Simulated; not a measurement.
# TiMo: one candidate structure

Where does TiMo go from the start given, TmNi type (Pnma, No. 62)?

Program: an electronic-structure code. Level of theory: DFT PBE, scalar-relativistic, plane waves, PAW. These are calculated values, not measurements.

### Step 1. Starting point

Symmetry: Pnma, No. 62, orthorhombic system. Conventional cell: a = 6.663 Å, b = 3.934 Å, c = 5.169 Å, α = 90.00°, β = 90.00°, γ = 90.00°. Ti (site symmetry m) is surrounded by 7 Mo at 2.72 to 2.78 Å. Around Mo (site symmetry m) lie 2 Mo at 2.44 Å and 7 Ti at 2.72 to 2.78 Å.

Structure file:

```xyz
8
Lattice="6.6625 0.0000 0.0000 0.0000 3.9343 0.0000 0.0000 0.0000 5.1692" Properties=species:S:1:pos:R:3 pbc="T T T"
Ti    1.1793    0.9836    0.6927
Ti    2.1520    2.9508    3.2773
Ti    4.5105    0.9836    1.8919
Ti    5.4833    2.9508    4.4765
Mo    0.2665    0.9836    3.2566
Mo    3.0648    2.9508    0.6720
Mo    3.5978    0.9836    4.4972
Mo    6.3960    2.9508    1.9126
```

### Step 2. Quick check of gap, pressure and forces

input.yaml

```yaml
crystal:
  lattice:
    - [6.6625272645, 0.0, 0.0]
    - [0.0, 3.9343372208, 0.0]
    - [0.0, 0.0, 5.169202188]
  atoms:
    - { symbol: Ti, position: [0.177, 0.25, 0.134] }
    - { symbol: Ti, position: [0.323, 0.75, 0.634] }
    - { symbol: Ti, position: [0.677, 0.25, 0.366] }
    - { symbol: Ti, position: [0.823, 0.75, 0.866] }
    - { symbol: Mo, position: [0.04, 0.25, 0.63] }
    - { symbol: Mo, position: [0.46, 0.75, 0.13] }
    - { symbol: Mo, position: [0.54, 0.25, 0.87] }
    - { symbol: Mo, position: [0.96, 0.75, 0.37] }
basis:
  ecutwfc: 420
kpoints:
  mp_grid: { grid: [4, 4, 4] }
hamiltonian:
  xc: pbe
scf:
  occupations: { method: gaussian, width: 0.1 }
  lower_state_search: "off"
output:
  forces: true
  stress: true
  eigenvalues: true
```

Output (excerpt; [...] marks lines left out):

```text
[...]
SCF converged after 7 iterations
Free energy (F): -29818.830467 eV
[...]
E sigma→0 (E₀):  -29818.800142 eV
Entropy (-TS):   -0.060650 eV (-7.581 meV/atom)
Fermi energy:    16.408352 eV
[...]
--- Forces (eV/Å), atoms counted from 1 ---
  atom   1  Ti    -0.50199176    -0.00000000    -0.18366617
  atom   2  Ti     0.50199176    -0.00000000    -0.18366617
  atom   3  Ti    -0.50199176     0.00000000     0.18366617
  atom   4  Ti     0.50199176     0.00000000     0.18366617
  atom   5  Mo     0.79276200    -0.00000000     1.82887157
  atom   6  Mo    -0.79276200     0.00000000     1.82887157
  atom   7  Mo     0.79276200    -0.00000000    -1.82887157
  atom   8  Mo    -0.79276200    -0.00000000    -1.82887157
[...]
--- Stress (GPa, compression-positive) ---
        0.488676       0.000000       0.000000
        0.000000      12.508494       0.000000
        0.000000       0.000000      13.819893
  P = ⅓ Tr σ = 8.9390 GPa (89.390 kbar)
--- Band table (eV; the first three rows and the last of 27) ---
[...]
```

Wall time 10 s (1 thread of an Arm CPU, shared host); peak memory 0.48 GiB.

Read-out: pressure 8.9 GPa, largest force 1.99 eV/Å, gap on this mesh none (metal). With stress or forces this large, a rough relaxation on a coarse mesh goes ahead of the careful one.

(Continued in part 2 of 3.)
